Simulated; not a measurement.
# TaW4: further runs on a relaxed guess, part 3 of 3

This session takes a relaxed cell of TaW4 and sets out to see whether it has a gap, which orbitals make up the states near it and how charge is shared, tighten the relaxation and test it by its phonons.

DFT PBE, scalar-relativistic, plane waves, PAW. The steps go on from the part before.

### 6 Force constants and dispersion

File input.yaml:

```yaml
crystal:
  lattice:
    - [2.2665602111, 1.308599148, 4.628434335]
    - [-2.2665602111, 1.308599148, 4.628434335]
    - [0.0, -2.617198296, 4.628434335]
  atoms:
    - { symbol: Ta, position: [0.5, 0.5, 0.5] }
    - { symbol: W, position: [0.9011277707, 0.9011277707, 0.9011277707] }
    - { symbol: W, position: [0.0988722293, 0.0988722293, 0.0988722293] }
    - { symbol: W, position: [0.2982420049, 0.2982420049, 0.2982420049] }
    - { symbol: W, position: [0.7017579951, 0.7017579951, 0.7017579951] }
basis:
  ecutwfc: 420
kpoints:
  mp_grid: { grid: [12, 12, 12] }
hamiltonian:
  xc: pbe
scf:
  occupations: { method: fermi_dirac, width: 0.15 }
output:
  eigenvalues: true
phonons:
  method: dfpt
  eigenvectors: true
  qmesh: [2, 2, 2]
  temperatures: { t_max: 1000, t_step: 100 }
  qpath:
    path:
      - [[0.0, 0.0, 0.0], [0.5, 0.5, 0.5], [0.78004234, 0.21995766, 0.5]]
      - [[0.5, -0.21995766, 0.21995766], [0.5, 0.0, 0.0], [0.0, 0.0, 0.0], [0.35997883, -0.35997883, 0.0]]
      - [[0.64002117, 0.0, 0.35997883], [0.5, 0.0, 0.5], [0.0, 0.0, 0.0]]
    npoints: 8
```

Command:

```
dft run input.yaml --threads 1 --pin off --max-ram 3072MiB --backend cpu --events-out ev --progress --plain --runs-dir out
```

What it wrote:

```text
Warning: RAYON_NUM_THREADS=1 ignored (pool sized by the plan → 1); use --threads N
band count auto-derived: 43 (N_el = 69.0; filled up to band 35; 42 by the electrons, moments and atoms)
Engine: dft, x86_64-unknown-linux-gnu
Pseudopotentials: kind: paw
Pseudopotential: Ta, paw, valence charge 13, recommended cutoff 420 eV (normal), Ta.paw
Pseudopotential: W, paw, valence charge 14, recommended cutoff 420 eV (normal), W.paw
Functional definition: PBE
  parameter kappa = 0.804
  parameter beta = 0.06672455060314922
  exchange = pbe_x(kappa = kappa, mu = beta*pi^2/3)
  correlation = pbe_c(beta = beta)
Crystal: 5 atoms, lattice volume = 82.368 Å³
Basis set: ecut = 420 eV, 1605 PW (Γ), exchange–correlation on 72×72×72 points (8 copies of the dense FFT grid, shifted against one another)
Bands: 43, of which v1, the nominal top of the filled ones, is band 35 counted from 1 (34 counted from 0)
Symmetry: 12 space group operations
k-points: 189 of 1728
Non-local potential: Ta, projectors of the file, l = 0: 3, l = 1: 2, l = 2: 2, l = 3: 1
Non-local potential: W, projectors of the file, l = 0: 3, l = 1: 2, l = 2: 2, l = 3: 1
PAW form: soft (Blöchl's): semilocal exchange-correlation on the pseudo side does not see the compensation charge
PAW one-centre angular grid: Ta, 590 points (default); XC on 64 Gauss nodes
PAW one-centre angular grid: W, 590 points (default); XC on 64 Gauss nodes
Initial density: superposition of atomic densities (neutral atoms: chi_scale 0, normalization atom), corrected by the library's trained network
Initial wavefunctions: pseudopotential atomic-orbital guess
Functional: x = pbe(κ = 0.804, μ = 0.2195149727645171), c = pbe(β = 0.06672455060314922)
SCF iter   1: F=—  HF=-51472.005113 eV  |F-HF|=—  |Δ(HF+E_count)|=         —  Δρ=2.58e-3  dr2=7.23e-3  ethr=1.77e-3  ⟨swp⟩=4.7  Hψ=30110  notcnv=0
preconditioner: auto → Kerker (q_TF=auto, 2.649 Å⁻¹)  [metal: Δε(μ)=0.014 eV  Ē_g=5.187 eV  σ=0.150 eV  W_gap=0.02  n_scr=20 (ndim 8)  ℏωp=22.0 eV  f_vac=0.000  D(μ)=1.98/eV (n_scr^D=14)]
SCF iter   2: F=—  HF=-51472.004104 eV  |F-HF|=—  |Δ(HF+E_count)|=   1.01e-3  Δρ=1.48e-3  dr2=2.25e-3  ethr=1.05e-5  ⟨swp⟩=1.3  Hψ=9738  notcnv=0
SCF iter   3: F=—  HF=-51472.003809 eV  |F-HF|=—  |Δ(HF+E_count)|=   2.95e-4  Δρ=1.59e-4  dr2=1.67e-5  ethr=3.26e-6  ⟨swp⟩=2.0  Hψ=10729  notcnv=0
SCF iter   4: F=—  HF=-51472.003806 eV  |F-HF|=—  |Δ(HF+E_count)|=   3.10e-6  Δρ=2.84e-5  dr2=1.09e-6  ethr=2.43e-8  ⟨swp⟩=2.5  Hψ=14510  notcnv=0
SCF iter   5: F=—  HF=-51472.003806 eV  |F-HF|=—  |Δ(HF+E_count)|=   1.10e-7  Δρ=7.47e-6  dr2=5.52e-8  ethr=1.58e-9  ⟨swp⟩=2.0  Hψ=10859  notcnv=0
SCF iter   6: F=—  HF=-51472.003806 eV  |F-HF|=—  |Δ(HF+E_count)|=   9.42e-9  Δρ=1.32e-6  dr2=1.21e-9  ethr=7.99e-11  ⟨swp⟩=2.0  Hψ=10887  notcnv=0
SCF iter   7: F=—  HF=-51472.003806 eV  |F-HF|=—  |Δ(HF+E_count)|=  5.82e-11  Δρ=1.98e-7  dr2=2.57e-11  ethr=1.75e-12  ⟨swp⟩=2.0  Hψ=11339  notcnv=0
SCF iter   8: F=-51472.003806 eV  HF=-51472.003806 eV  |F-HF|=1.46e-11  |Δ(HF+E_count)|=  7.28e-12  Δρ=2.98e-8  dr2=3.76e-13  ethr=1.00e-12  ⟨swp⟩=5.9  Hψ=32802  notcnv=0
the search or the solves at the SCF's close seem to have found levels that the self-consistency loop had missed (the run counts 1). By its estimate they hold under 1e-12 electrons; where the run keeps them, the occupations were computed again with them
SCF 1 converged in 8 iterations: F = -51472.003806 eV  dr2 = 3.76e-13
phonons: the bands overlap, so this run is a metal and interpolates without the dipole-dipole term. If the crystal is really an insulator or semiconductor, its LO-TO splitting is missing
NSCF: frozen V_eff on 189 k-points
NSCF: frozen V_eff on 476 k-points
DFPT response loops at q = (0, 0, 0) (fractional): preconditioner auto → Kerker (q_TF=auto, 2.649 Å⁻¹) (partly filled bands, converged f_vac=0.000); β = 1.00, the filter's whole step (`scf.mixing.beta` (0.50) is not read by the response loops under this deck's `scf.mixing.preconditioner`; to damp them name `kerker` or `kerker_dos`, under which they read `scf.mixing.beta`, and type it under 1.00, their step now; both keys bind the ground state too); Broyden in place of MSR1
the response loops of the zone centre start from zero, take more passes and end by a threshold: the memory limit or budget leaves too little room for the subspace of the ground state's own states beside the solves, or none could be made (phonons.method)
NSCF: frozen V_eff on 952 k-points
DFPT response loops at q = (0, 0, -0.5) (fractional): mixed as the last ones told, above
phonons.qmesh, q = [0.0000, 0.0000, -0.5000]: its response loops start from zero, take more passes and end by a threshold: the memory limit or budget leaves too little room for the subspace of the ground state's own states beside the solves, or none could be made (phonons.method)
```

Wall time 30 min (1 thread of Intel Xeon 6975P-C (Granite Rapids), shared host).

The run hit its time limit, so its numbers aren't used.

### 7 Zone-centre modes

Changes to input.yaml since step 6:

```diff
@@ -24,9 +24 @@
   eigenvectors: true
-  qmesh: [2, 2, 2]
-  temperatures: { t_max: 1000, t_step: 100 }
-  qpath:
-    path:
-      - [[0.0, 0.0, 0.0], [0.5, 0.5, 0.5], [0.78004234, 0.21995766, 0.5]]
-      - [[0.5, -0.21995766, 0.21995766], [0.5, 0.0, 0.0], [0.0, 0.0, 0.0], [0.35997883, -0.35997883, 0.0]]
-      - [[0.64002117, 0.0, 0.35997883], [0.5, 0.0, 0.5], [0.0, 0.0, 0.0]]
-    npoints: 8
```

Command:

```
dft run input.yaml --threads 1 --pin off --max-ram 3072MiB --backend cpu --events-out ev --progress --plain --runs-dir out
```

What it wrote:

```text
Warning: RAYON_NUM_THREADS=1 ignored (pool sized by the plan → 1); use --threads N
band count auto-derived: 43 (N_el = 69.0; filled up to band 35; 42 by the electrons, moments and atoms)
Engine: dft, x86_64-unknown-linux-gnu
Pseudopotentials: kind: paw
Pseudopotential: Ta, paw, valence charge 13, recommended cutoff 420 eV (normal), Ta.paw
Pseudopotential: W, paw, valence charge 14, recommended cutoff 420 eV (normal), W.paw
Functional definition: PBE
  parameter kappa = 0.804
  parameter beta = 0.06672455060314922
  exchange = pbe_x(kappa = kappa, mu = beta*pi^2/3)
  correlation = pbe_c(beta = beta)
Crystal: 5 atoms, lattice volume = 82.368 Å³
Basis set: ecut = 420 eV, 1605 PW (Γ), exchange–correlation on 72×72×72 points (8 copies of the dense FFT grid, shifted against one another)
Bands: 43, of which v1, the nominal top of the filled ones, is band 35 counted from 1 (34 counted from 0)
Symmetry: 12 space group operations
k-points: 476 of 1728 (irreducible under 2 space group operations, time reversal used)
Non-local potential: Ta, projectors of the file, l = 0: 3, l = 1: 2, l = 2: 2, l = 3: 1
Non-local potential: W, projectors of the file, l = 0: 3, l = 1: 2, l = 2: 2, l = 3: 1
PAW form: soft (Blöchl's): semilocal exchange-correlation on the pseudo side does not see the compensation charge
PAW one-centre angular grid: Ta, 590 points (default); XC on 64 Gauss nodes
PAW one-centre angular grid: W, 590 points (default); XC on 64 Gauss nodes
Initial density: superposition of atomic densities (neutral atoms: chi_scale 0, normalization atom), corrected by the library's trained network
Initial wavefunctions: pseudopotential atomic-orbital guess
Functional: x = pbe(κ = 0.804, μ = 0.2195149727645171), c = pbe(β = 0.06672455060314922)
SCF iter   1: F=—  HF=-51472.005122 eV  |F-HF|=—  |Δ(HF+E_count)|=         —  Δρ=2.58e-3  dr2=7.23e-3  ethr=1.77e-3  ⟨swp⟩=4.6  Hψ=75641  notcnv=0
preconditioner: auto → Kerker (q_TF=auto, 2.649 Å⁻¹)  [metal: Δε(μ)=0.014 eV  Ē_g=5.187 eV  σ=0.150 eV  W_gap=0.02  n_scr=20 (ndim 8)  ℏωp=22.0 eV  f_vac=0.000  D(μ)=1.98/eV (n_scr^D=14)]
SCF iter   2: F=—  HF=-51472.004104 eV  |F-HF|=—  |Δ(HF+E_count)|=   1.02e-3  Δρ=1.48e-3  dr2=2.25e-3  ethr=1.05e-5  ⟨swp⟩=1.3  Hψ=24821  notcnv=0
SCF iter   3: F=—  HF=-51472.003809 eV  |F-HF|=—  |Δ(HF+E_count)|=   2.94e-4  Δρ=1.59e-4  dr2=1.68e-5  ethr=3.26e-6  ⟨swp⟩=2.0  Hψ=27051  notcnv=0
SCF iter   4: F=—  HF=-51472.003805 eV  |F-HF|=—  |Δ(HF+E_count)|=   3.91e-6  Δρ=2.83e-5  dr2=1.07e-6  ethr=2.44e-8  ⟨swp⟩=2.5  Hψ=35985  notcnv=0
SCF iter   5: F=—  HF=-51472.003806 eV  |F-HF|=—  |Δ(HF+E_count)|=   1.73e-7  Δρ=7.39e-6  dr2=5.43e-8  ethr=1.55e-9  ⟨swp⟩=2.0  Hψ=27430  notcnv=0
SCF iter   6: F=—  HF=-51472.003806 eV  |F-HF|=—  |Δ(HF+E_count)|=   9.35e-9  Δρ=1.30e-6  dr2=1.18e-9  ethr=7.87e-11  ⟨swp⟩=2.0  Hψ=27412  notcnv=0
SCF iter   7: F=—  HF=-51472.003806 eV  |F-HF|=—  |Δ(HF+E_count)|=  5.82e-11  Δρ=1.97e-7  dr2=2.52e-11  ethr=1.71e-12  ⟨swp⟩=2.0  Hψ=28673  notcnv=0
SCF iter   8: F=-51472.003806 eV  HF=-51472.003806 eV  |F-HF|=7.28e-12  |Δ(HF+E_count)|=  7.28e-12  Δρ=2.95e-8  dr2=3.61e-13  ethr=1.00e-12  ⟨swp⟩=5.9  Hψ=82559  notcnv=0
the search or the solves at the SCF's close seem to have found levels that the self-consistency loop had missed (the run counts 2). By its estimate they hold under 1e-12 electrons; where the run keeps them, the occupations were computed again with them
SCF 1 converged in 8 iterations: F = -51472.003806 eV  dr2 = 3.61e-13
DFPT response loops at Γ: preconditioner auto → Kerker (q_TF=auto, 2.649 Å⁻¹) (partly filled bands, converged f_vac=0.000); β = 1.00, the filter's whole step (`scf.mixing.beta` (0.50) is not read by the response loops under this deck's `scf.mixing.preconditioner`; to damp them name `kerker` or `kerker_dos`, under which they read `scf.mixing.beta`, and type it under 1.00, their step now; both keys bind the ground state too); Broyden in place of MSR1
the response loops of the zone centre start from zero, take more passes and end by a threshold: the memory limit or budget leaves too little room for the subspace of the ground state's own states beside the solves, or none could be made (phonons.method)
```

Run time: 10 min. Hardware: 1 thread of Intel Xeon 6975P-C (Granite Rapids), shared host.

Time ran out before the run ended; nothing from it is used below.

### 8 Summary of results

This closing draws on all 3 parts.

| quantity | value |
| --- | --- |
| gap | none (metal) |
| states at the Fermi level | 1.95 per eV per cell |
| Bader charges | Ta +0.72, W -0.23 to -0.13 e |

There is no gap at this level. Of the projected weight within 0.25 eV of the Fermi level, the largest part is W 5d (69 %) and Ta 5d (21 %). Bader charges reach 0.7 e, so charge transfer in this metal is moderate. These runs have no spin-orbit coupling; with Ta, W it would split and shift bands.
